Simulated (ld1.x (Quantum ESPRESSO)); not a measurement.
# Bismuth: generating and testing a PAW potential

Task: generate the file, and judge it by its errors in other configurations, its logarithmic derivatives, its ghosts and its cutoff.

The numbers are computed with ld1.x (Quantum ESPRESSO) 7.5 (PBE, scalar-relativistic, spin-unpolarised reference atom).

## Step 1: The atom and the settings

The settings as typed:

| Item | Value |
| --- | --- |
| element | bismuth (Bi, Z = 83) |
| type | PAW |
| frozen core | [Kr] 4d10 4f14 |
| valence charge | 23 |
| reference configuration | 5s2 5p6 5d10 6s2 6p3 |
| partial waves | 5s (bound): rcut 1.05, rcutus 1.30 bohr; 6s (bound): rcut 1.05, rcutus 1.30 bohr; 5p (bound): rcut 1.30, rcutus 1.60 bohr; 6p (bound): rcut 1.30, rcutus 1.60 bohr; 5d (bound): rcut 1.85, rcutus 2.15 bohr; 5d channel at 1.2 Ry: rcut 1.85, rcutus 2.15 bohr |
| local potential | all-electron potential smoothed inside 2.05 bohr (lloc = -1) |
| core correction | Bessel-smoothed model core inside 1.00 bohr |
| augmentation charge | BESSEL, radius 0.75 bohr |

The outer shells as boxes (Hund's rule for the drawing; the calculation is spin-unpolarised):

```
[Kr] core
4d [↑↓][↑↓][↑↓][↑↓][↑↓]
4f [↑↓][↑↓][↑↓][↑↓][↑↓][↑↓][↑↓]
5s [↑↓]
5p [↑↓][↑↓][↑↓]
5d [↑↓][↑↓][↑↓][↑↓][↑↓]
6s [↑↓]
6p [↑ ][↑ ][↑ ]
```

The nodes and maxima of the atom's own shells, from an earlier all-electron run, set the scale for the radii.

All-electron outer shells of the reference configuration (PBE, scalar-relativistic, ld1.x):

| shell | level (eV) | outermost node (bohr) | outermost maximum (bohr) |
| --- | --- | --- | --- |
| 4d | -430.06 | 0.19 | 0.38 |
| 5s | -157.79 | 0.44 | 0.77 |
| 4f | -152.59 | – | 0.34 |
| 5p | -95.86 | 0.48 | 0.86 |
| 5d | -27.08 | 0.51 | 1.03 |
| 6s | -14.48 | 0.98 | 1.88 |
| 6p | -4.57 | 1.14 | 2.44 |

## Step 2: The generation run

Bi.in reads:

```
 &input
   title='Bi', zed=83., rel=1, dft='PBE', iswitch=3,
   config='[Xe] 4f14 5d10 6s2 6p3',
   nld=3, rlderiv=2.35, eminld=-14.0, emaxld=5.0, deld=0.04
 /
 &inputp
   pseudotype=3, lpaw=.true., tm=.true., lloc=-1, rcloc=2.05,
   nlcc=.true., new_core_ps=.true., rcore=1.00,
   which_augfun='BESSEL', rmatch_augfun=0.75,
   file_pseudopw='Bi.UPF', file_wfcaegen='ae.wfc', file_wfcncgen='nc.wfc', file_beta='beta', file_chi='chi', file_wfcusgen='us.wfc'
 /
6
5S  1  0   2.00   0.00  1.05  1.30  0.0
6S  2  0   2.00   0.00  1.05  1.30  0.0
5P  2  1   6.00   0.00  1.30  1.60  0.0
6P  3  1   3.00   0.00  1.30  1.60  0.0
5D  3  2  10.00   0.00  1.85  2.15  0.0
5D  3  2   0.00   1.20  1.85  2.15  0.0
 &test
   configts(1)='5s2 5p6 5d10 6s2 6p3'
 /
```

Launch:

```sh
$ ld1.x < Bi.in > Bi.out
```

What the program wrote to Bi.out (without the banner and most projector matrices):

```text
     Program LD1 v.7.5
     --------------------------- All-electron run ----------------------------

     Bi
     scalar relativistic calculation

     atomic number is 83.00
     dft =PBE   lsd =0 sic =0 latt =0  beta=0.20 tr2=1.0E-14
     Exchange-correlation= PBE
                           (   1   4   3   4   0   0   0)
     mesh =1283 r(mesh) = 100.09897 a.u. xmin = -7.00 dx = 0.01250
     1 Ry =  13.60569312 eV, c = 137.03599908

     n l     nl                  e(Ry)          e(Ha)          e(eV)
     1 0     1S 1( 2.00)     -6665.5073     -3332.7537    -90688.8472
     2 0     2S 1( 2.00)     -1197.5885      -598.7943    -16294.0217
     2 1     2P 1( 6.00)     -1024.1629      -512.0815    -13934.4465
     3 0     3S 1( 2.00)      -289.0843      -144.5421     -3933.1922
     3 1     3P 1( 6.00)      -239.5522      -119.7761     -3259.2741
     4 0     4S 1( 2.00)       -66.3549       -33.1775      -902.8047
     4 1     4P 1( 6.00)       -50.1307       -25.0653      -682.0624
     3 2     3D 1(10.00)      -189.8837       -94.9419     -2583.5000
     5 0     5S 1( 2.00)       -11.5973        -5.7987      -157.7897
     5 1     5P 1( 6.00)        -7.0454        -3.5227       -95.8579
     4 2     4D 1(10.00)       -31.6089       -15.8044      -430.0605
     4 3     4F 1(14.00)       -11.2154        -5.6077      -152.5933
     5 2     5D 1(10.00)        -1.9905        -0.9953       -27.0822
     6 0     6S 1( 2.00)        -1.0640        -0.5320       -14.4766
     6 1     6P 1( 3.00)        -0.3359        -0.1680        -4.5707

     final scf error:  3.7E-15 reached in  29 iterations

     Etot =  -43061.551493 Ry,  -21530.775746 Ha, -585882.255012 eV

     Ekin =   48864.622193 Ry,   24432.311096 Ha,  664837.054127 eV
     Encl = -107661.855134 Ry,  -53830.927567 Ha,-1464814.162009 eV
     Eh   =   16524.784288 Ry,    8262.392144 Ha,  224831.143949 eV
     Exc  =    -789.102840 Ry,    -394.551420 Ha,  -10736.291080 eV

     normalization and overlap integrals

     s(1S/1S) =  1.000000  <r> =   0.0158  <r2> =    0.0003  r(max) =   0.0096
     s(2S/2S) =  1.000000  <r> =   0.0665  <r2> =    0.0052  r(max) =   0.0561
     s(2P/2P) =  1.000000  <r> =   0.0605  <r2> =    0.0045  r(max) =   0.0471
     s(3S/3S) =  1.000000  <r> =   0.1716  <r2> =    0.0337  r(max) =   0.1582
     s(3P/3P) =  1.000000  <r> =   0.1737  <r2> =    0.0350  r(max) =   0.1582
     s(4S/4S) =  1.000000  <r> =   0.3770  <r2> =    0.1603  r(max) =   0.3565
     s(4P/4P) =  1.000000  <r> =   0.4026  <r2> =    0.1841  r(max) =   0.3748
     s(3D/3D) =  1.000000  <r> =   0.1575  <r2> =    0.0290  r(max) =   0.1295
     s(5S/5S) =  1.000000  <r> =   0.8309  <r2> =    0.7730  r(max) =   0.7739
     s(5P/5P) =  1.000000  <r> =   0.9481  <r2> =    1.0130  r(max) =   0.8553
     s(4D/4D) =  1.000000  <r> =   0.4225  <r2> =    0.2059  r(max) =   0.3795
     s(4F/4F) =  1.000000  <r> =   0.4410  <r2> =    0.2322  r(max) =   0.3434
     s(5D/5D) =  1.000000  <r> =   1.2346  <r2> =    1.7660  r(max) =   1.0316
     s(6S/6S) =  1.000000  <r> =   2.1725  <r2> =    5.3476  r(max) =   1.8798
     s(6P/6P) =  1.000000  <r> =   3.0603  <r2> =   10.8777  r(max) =   2.4441

     ------------------------ End of All-electron run ------------------------

     --------------------- Generating PAW atomic setup --------------------

      Generating local potential from pseudized AE potential:
      Matching radius rcloc =   2.0500

      Local pseudo, rcloc= 2.026 Estimated cut-off energy=     6.12 Ry

      Computing core charge for nlcc:

       r > 1.01 : true rho core
      Core charge pseudized with two Bessel functions
      Integrated core pseudo-charge :   7.59
      Wfc-us  5S rcutus= 1.292  Estimated cut-off energy=    33.30 Ry
      Wfc-us  6S rcutus= 1.292  Estimated cut-off energy=    66.43 Ry
      Wfc-us  5P rcutus= 1.618  Estimated cut-off energy=    33.60 Ry
      Wfc-us  6P rcutus= 1.618  Estimated cut-off energy=    62.50 Ry
      Wfc-us  5D rcutus= 2.130  Estimated cut-off energy=    26.94 Ry
      Wfc-us  5D rcutus= 2.130  Estimated cut-off energy=    22.18 Ry

     Required augmentation: BESSEL   radius:    0.750000
     Suggested rho cutoff for augmentation: 174.28 Ry

     Estimated PAW energy =-1173.553229 Ryd

     The PAW screened D coefficients
     0.17999     1.21507     0.00000     0.00000     0.00000     0.00000
     1.21507     0.16848     0.00000     0.00000     0.00000     0.00000
     0.00000     0.00000    -5.17005    -0.48388     0.00000     0.00000
     0.00000     0.00000    -0.48388    -1.44619     0.00000     0.00000
     0.00000     0.00000     0.00000     0.00000    -2.08996    -0.45611
     0.00000     0.00000     0.00000     0.00000    -0.45611     0.29385

     The PAW descreened D coefficients (US)
    -9.83562    -3.82573     0.00000     0.00000     0.00000     0.00000
    -3.82573    -2.34713     0.00000     0.00000     0.00000     0.00000
     0.00000     0.00000     1.27977    -5.00207     0.00000     0.00000
     0.00000     0.00000    -5.00207    -6.47578     0.00000     0.00000
     0.00000     0.00000     0.00000     0.00000    12.17590     7.78430
     0.00000     0.00000     0.00000     0.00000     7.78430     3.60186

     ------------------- End of pseudopotential generation -------------------

     [... the all-electron block is printed once more ...]


     Computing logarithmic derivative in   2.33948
     Computing logarithmic derivative in   2.33948
     Computing the partial wave expansion
     R is outside the sphere for l=    0 j= 0.00
     R is outside the sphere for l=    0 j= 0.00
     R is outside the sphere for l=    1 j= 0.00
     R is outside the sphere for l=    1 j= 0.00
     R is outside the sphere for l=    2 j= 0.00
     R is outside the sphere for l=    2 j= 0.00

     ---------------------- Testing the pseudopotential ----------------------

     Bi
     scalar relativistic calculation

     atomic number is 83.00   valence charge is 23.00
     dft = SLA  PW   PBX  PBC   lsd =0 sic =0 latt =0  beta=0.20 tr2=1.0E-14
     mesh =1283 r(mesh) = 100.09897 xmin = -7.00 dx = 0.01250

     n l     nl             e AE (Ry)        e PS (Ry)    De AE-PS (Ry)
     1 0     5S   1( 2.00)      -11.59733      -11.59697       -0.00036
     2 1     5P   1( 6.00)       -7.04542       -7.04498       -0.00044
     3 2     5D   1(10.00)       -1.99050       -1.99004       -0.00047
     2 0     6S   1( 2.00)       -1.06401       -1.06391       -0.00010
     3 1     6P   1( 3.00)       -0.33594       -0.33594        0.00001

     eps = 5.6E-15  iter = 19

     Etot =  -43061.551493 Ry,  -21530.775746 Ha, -585882.255012 eV
     Etotps = -1173.553234 Ry,    -586.776617 Ha,  -15967.005171 eV

     Ekin =     688.328885 Ry,     344.164443 Ha,    9365.191582 eV
     Encl =   -1426.444192 Ry,    -713.222096 Ha,  -19407.761931 eV
     Ehrt =     353.666697 Ry,     176.833348 Ha,    4811.880543 eV
     Ecxc =    -789.104625 Ry,    -394.552312 Ha,  -10736.315366 eV
     (Ecc =     -18.596229 Ry,      -9.298115 Ha,    -253.014588 eV)

     ---------------------- End of pseudopotential test ----------------------
```

Run time: 2.1 s. Hardware: 1 thread of Neoverse-V2, shared host. This counts the later configuration tests of the new file too.

Partial waves on a coarse radial grid (AE all-electron, PS pseudo):

```csv
r (bohr),5s AE,5s PS
0.108,0.4525,0.4978
0.215,-0.2643,0.9430
0.322,-0.7295,1.3003
0.430,-0.0941,1.5436
0.538,0.6867,1.6576
0.645,1.1638,1.6488
0.752,1.3244,1.5396
0.860,1.2712,1.3584
0.968,1.1087,1.1413
1.075,0.9126,0.9225
1.182,0.7222,0.7236
1.290,0.5545,0.5545
1.398,0.4172,0.4172
1.505,0.3101,0.3101
1.612,0.2279,0.2279
1.720,0.1655,0.1655
1.828,0.1193,0.1193
1.935,0.0859,0.0859
2.042,0.0615,0.0615
2.150,0.0437,0.0437
2.258,0.0310,0.0310
2.365,0.0220,0.0220
2.472,0.0156,0.0156
2.580,0.0110,0.0110
2.688,0.0077,0.0077
2.795,0.0054,0.0054
```

(Continued in part 2 of 2.)
